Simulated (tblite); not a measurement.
# AlGeNH4 (SMILES [NH]1[AlH][GeH2]1) at GFN1-xTB

Aim: the electronic atomisation energy of AlGeNH4 at GFN1-xTB, from 5 runs. 

The calculation is run with tblite 0.8.0.

14 further runs of the same task are left out: 14 set aside as unsound or not needed.

## Step 1: The system as given

AlGeNH4: 7 atoms, total charge 0, spin state singlet. SMILES: `[NH]1[AlH][GeH2]1`. Geometry: a GFN2-xTB relaxation, a rough one for these elements and not checked as a minimum.

Bond lengths: N1–Al2 1.730 Å, Al2–Ge3 2.421 Å, N1–H4 1.011 Å, Al2–H5 1.548 Å, Ge3–H6 1.567 Å, Ge3–H7 1.567 Å. Angles: N1–Al2–Ge3 57.5°, N1–Al2–H5 158.9°, Ge3–Al2–H5 143.6°, Al2–N1–H4 151.7°, Al2–Ge3–H6 127.6°, Al2–Ge3–H7 128.5°, H6–Ge3–H7 96.5°. A long bond or contact: N1–Ge3 2.087 Å.

## Step 2: Energy and forces at GFN1-xTB

Contents of run.py:

```python
"""GFN1-xTB energy and gradient"""
import json
import numpy as np
from tblite.interface import Calculator
from tblite.interface import symbols_to_numbers

geometry = """
N     -0.721600    -0.596460    -0.442850
Al     0.137960     0.562910    -1.396860
Ge     0.554310     0.259790     0.969190
H     -1.410160    -1.329730    -0.340590
H      0.562970     1.377270    -2.643340
H     -0.373530     0.670640     2.163310
H      1.250060    -0.944430     1.691140
"""
lines = [l.split() for l in geometry.strip().splitlines()]
symbols = [l[0] for l in lines]
numbers = np.array(symbols_to_numbers(symbols))
positions = np.array([l[1:4] for l in lines], float) / 0.52917721

xtb = Calculator("GFN1-xTB", numbers, positions, charge=0, uhf=0)
xtb.set("verbosity", 0)
xtb.set("accuracy", 0.1)
xtb.add("spin-polarization", 1.0)
res = xtb.singlepoint()

print(f"Total energy: {res.get('energy') * 2625.4996:.8f} kJ/mol")
eps = np.atleast_2d(res.get("orbital-energies")) * 27.211386
occ = np.atleast_2d(res.get("orbital-occupations"))
filled = occ.sum(axis=0) if eps.shape[0] == 1 else occ[0]
homo = np.nonzero(filled > 0.5)[0].max()
print(f"HOMO {eps[0, homo]:.4f} eV")
if homo + 1 < eps.shape[1]:
    print(f"LUMO {eps[0, homo + 1]:.4f} eV, gap {eps[0, homo + 1] - eps[0, homo]:.4f} eV")
mu = res.get("dipole") * 2.541746
print(f"Dipole moment: {np.linalg.norm(mu):.4f} D, components " + " ".join(f"{c:.4f}" for c in mu))
q = res.get("charges")
g = res.get("gradient")
print("atom     charge      dE/dx        dE/dy        dE/dz   (Eh/bohr)")
for i, s in enumerate(symbols):
    print(f"{s:<2}{i + 1:<3} {q[i]:9.4f} {g[i, 0]:12.7f} {g[i, 1]:12.7f} {g[i, 2]:12.7f}")
print(f"gradient norm {np.linalg.norm(g):.6f} Eh/bohr")
out = {k: np.asarray(res.get(k)).tolist() for k in ("energy", "gradient", "charges", "dipole", "orbital-energies", "orbital-occupations")}
out.update(symbols=symbols, positions=(positions * 0.529177210903).tolist())
json.dump(out, open("results.json", "w"))
```

Command:

```bash
python run.py
```

What it wrote:

```text
Total energy: -21648.94022580 kJ/mol
HOMO -10.6047 eV
LUMO -7.2719 eV, gap 3.3328 eV
Dipole moment: 3.8588 D, components -0.3984 0.7149 -3.7710
atom     charge      dE/dx        dE/dy        dE/dz   (Eh/bohr)
N 1     -0.5380    0.0082351    0.0105353   -0.0068126
Al2      0.4042   -0.0097859   -0.0094319   -0.0011005
Ge3      0.1088    0.0003444    0.0014192   -0.0047587
H 4      0.2210    0.0004614   -0.0000350    0.0013942
H 5     -0.0640    0.0013779    0.0013044    0.0003383
H 6     -0.0663   -0.0046664    0.0024096    0.0066163
H 7     -0.0657    0.0040335   -0.0062016    0.0043230
gradient norm 0.024219 Eh/bohr
```

Run time: 0.33 s. Hardware: 1 thread of Intel Xeon at 2.70GHz, shared host.

## Step 3: The Al atom: a single-point energy at GFN1-xTB

Contents of job.py:

```python
import json
import numpy as np
from ase import Atoms
from tblite.ase import TBLite
from ase.units import kcal, mol as mol_
from ase.units import Debye

mol = Atoms(
    symbols=["Al"],
    positions=[
        [0.000000, 0.000000, 0.000000],
    ],
)
start = mol.get_positions()

mol.calc = TBLite(
    method="GFN1-xTB",
    multiplicity=2,
    accuracy=0.1,
    spin_polarization=1.0,
)
print(f"Potential energy: {mol.get_potential_energy() / (kcal / mol_):.6f} kcal/mol")
print(f"Dipole: {np.linalg.norm(mol.get_dipole_moment()) / Debye:.4f} D")
print("Charges:", np.round(mol.get_charges(), 4))
json.dump(dict(energy=mol.get_potential_energy(), forces=mol.get_forces().tolist(), dipole=mol.get_dipole_moment().tolist(), charges=mol.get_charges().tolist(),
               symbols=mol.get_chemical_symbols(), start=start.tolist(), final=mol.positions.tolist()), open("results.json", "w"))
```

Run the same way, it converges to -1.08458 Eh (log not shown).

## Step 4: The Ge atom: a single-point energy at GFN1-xTB

Contents of script.py:

```python
# GFN1-xTB single point with ASE
import json
import numpy as np
from ase import Atom, Atoms
from tblite.ase import TBLite
from ase.units import kJ, mol as mol_
from ase.units import Debye

mol = Atoms([
    Atom("Ge", (0.000000, 0.000000, 0.000000)),
])
start = mol.get_positions()

mol.calc = TBLite(
    method="GFN1-xTB",
    charge=0,
    multiplicity=3,
    accuracy=0.1,
    spin_polarization=1.0,
)
print(f"E: {mol.get_potential_energy() / (kJ / mol_):.6f} kJ/mol")
print(f"Dipole: {np.linalg.norm(mol.get_dipole_moment()) / Debye:.4f} D")
for a, q in zip(mol, mol.get_charges()):
    print(f"{a.symbol}{a.index + 1} {q:+.4f}")
json.dump(dict(energy=mol.get_potential_energy(), forces=mol.get_forces().tolist(), dipole=mol.get_dipole_moment().tolist(), charges=mol.get_charges().tolist(),
               symbols=mol.get_chemical_symbols(), start=start.tolist(), final=mol.positions.tolist()), open("results.json", "w"))
```

Command:

```bash
python script.py
```

What it wrote:

```text
------------------------------------------------------------
  cycle        total energy    energy error   density error
------------------------------------------------------------
      1     -1.542551322971  -1.5425513E+00   8.1649658E-01
      2     -1.542551322971   0.0000000E+00   4.8989795E-01
      3     -1.542551322971   0.0000000E+00   2.9390938E-05
      4     -1.542551322971   0.0000000E+00   9.1374525E-14
------------------------------------------------------------

 total:                                   0.001 sec
E: -4049.967941 kJ/mol
Dipole: 0.0000 D
Ge1 -0.0000
```

Run time: 0.22 s. Hardware: 1 thread of Intel Xeon at 2.70GHz, shared host.

## Step 5: The H atom: a single-point energy at GFN1-xTB

Contents of molecule.xyz:

```xyz
1
start geometry
H      0.000000     0.000000     0.000000
```

Contents of xtb_job.py:

```python
"""GFN1-xTB single point"""
import json
import numpy as np
from tblite.interface import Calculator
from tblite.interface import symbols_to_numbers

symbols = list(map(str, np.loadtxt("molecule.xyz", skiprows=2, usecols=0, dtype=str, ndmin=1)))
numbers = np.array(symbols_to_numbers(symbols))
positions = np.loadtxt("molecule.xyz", skiprows=2, usecols=(1, 2, 3), ndmin=2) / 0.5291772

tb = Calculator("GFN1-xTB", numbers, positions, charge=0, uhf=1)
tb.set("verbosity", 0)
tb.set("accuracy", 0.1)
tb.add("spin-polarization", 1.0)
res = tb.singlepoint()

print(f"total energy: {res.get('energy') * 627.5095:.8f} kcal/mol")
eps = np.atleast_2d(res.get("orbital-energies")) * 27.211386
occ = np.atleast_2d(res.get("orbital-occupations"))
filled = occ.sum(axis=0) if eps.shape[0] == 1 else occ[0]
homo = np.nonzero(filled > 0.5)[0].max()
print(f"HOMO {eps[0, homo]:.4f} eV")
if homo + 1 < eps.shape[1]:
    print(f"LUMO {eps[0, homo + 1]:.4f} eV, gap {eps[0, homo + 1] - eps[0, homo]:.4f} eV")
mu = res.get("dipole") * 2.541746
print(f"|mu|: {np.linalg.norm(mu):.4f} D, components " + " ".join(f"{c:.4f}" for c in mu))
q = res.get("charges")
print("Charges:", " ".join(f"{s}{i + 1}={c:+.4f}" for i, (s, c) in enumerate(zip(symbols, q))))
out = {k: np.asarray(res.get(k)).tolist() for k in ("energy", "gradient", "charges", "dipole", "orbital-energies", "orbital-occupations")}
out.update(symbols=symbols, positions=(positions * 0.529177210903).tolist())
json.dump(out, open("results.json", "w"))
```

Run the same way, it converges to -0.43724 Eh (log not shown).

## Step 6: The N atom: a single-point energy at GFN1-xTB

Contents of script.py:

```python
"""GFN1-xTB single point"""
import json
import numpy as np
from tblite.interface import Calculator

symbols = ["N"]
numbers = np.array([7])
positions = np.array([  # bohr
    [0.000000, 0.000000, 0.000000],
])

calculator = Calculator("GFN1-xTB", numbers, positions, charge=0, uhf=3)
calculator.set("verbosity", 0)
calculator.set("accuracy", 0.1)
calculator.add("spin-polarization", 1.0)
wfn = calculator.singlepoint()

print(f"total energy: {wfn.get('energy') * 27.211386:.8f} eV")
eps = np.atleast_2d(wfn.get("orbital-energies")) * 27.211386
occ = np.atleast_2d(wfn.get("orbital-occupations"))
filled = occ.sum(axis=0) if eps.shape[0] == 1 else occ[0]
homo = np.nonzero(filled > 0.5)[0].max()
print(f"HOMO {eps[0, homo]:.4f} eV")
if homo + 1 < eps.shape[1]:
    print(f"LUMO {eps[0, homo + 1]:.4f} eV, gap {eps[0, homo + 1] - eps[0, homo]:.4f} eV")
mu = wfn.get("dipole") * 2.541746
print(f"Dipole moment: {np.linalg.norm(mu):.4f} D, components " + " ".join(f"{c:.4f}" for c in mu))
q = wfn.get("charges")
print("Charges:", " ".join(f"{s}{i + 1}={c:+.4f}" for i, (s, c) in enumerate(zip(symbols, q))))
out = {k: np.asarray(wfn.get(k)).tolist() for k in ("energy", "gradient", "charges", "dipole", "orbital-energies", "orbital-occupations")}
out.update(symbols=symbols, positions=(positions * 0.529177210903).tolist())
json.dump(out, open("results.json", "w"))
```

Run the same way, it converges to -3.00978 Eh (log not shown).

## Step 7: Summary of results

At GFN1-xTB:

```
                                     quantity        value
                       molecule: total energy  -8.24565 Eh
                      molecule: dipole moment       3.86 D
                        molecule: HOMO energy    -10.60 eV
                        molecule: LUMO energy     -7.27 eV
                      molecule: HOMO–LUMO gap      3.33 eV
           molecule: largest force on an atom   0.772 eV/Å
                        Al atom: total energy  -1.08458 Eh
                       Al atom: dipole moment       0.00 D
            Al atom: largest force on an atom   0.000 eV/Å
                        Ge atom: total energy  -1.54255 Eh
                       Ge atom: dipole moment       0.00 D
            Ge atom: largest force on an atom   0.000 eV/Å
                         H atom: total energy  -0.43724 Eh
                        H atom: dipole moment       0.00 D
H atom: HOMO energy (as the program lists it)    -12.87 eV
             H atom: largest force on an atom   0.000 eV/Å
                         N atom: total energy  -3.00978 Eh
                        N atom: dipole moment       0.00 D
N atom: HOMO energy (as the program lists it)    -14.97 eV
             N atom: largest force on an atom   0.000 eV/Å
                electronic atomisation energy    23.395 eV
```

Taking the molecule apart into free atoms costs 23.40 eV (2257 kJ/mol), before zero-point energy and without spin-orbit coupling. The largest force (molecule) is 0.77 eV/Å: the shape isn't a stationary point for this species at this level. Tight-binding and semi-empirical models aren't fitted to free atoms, so this value can be far from the true one.
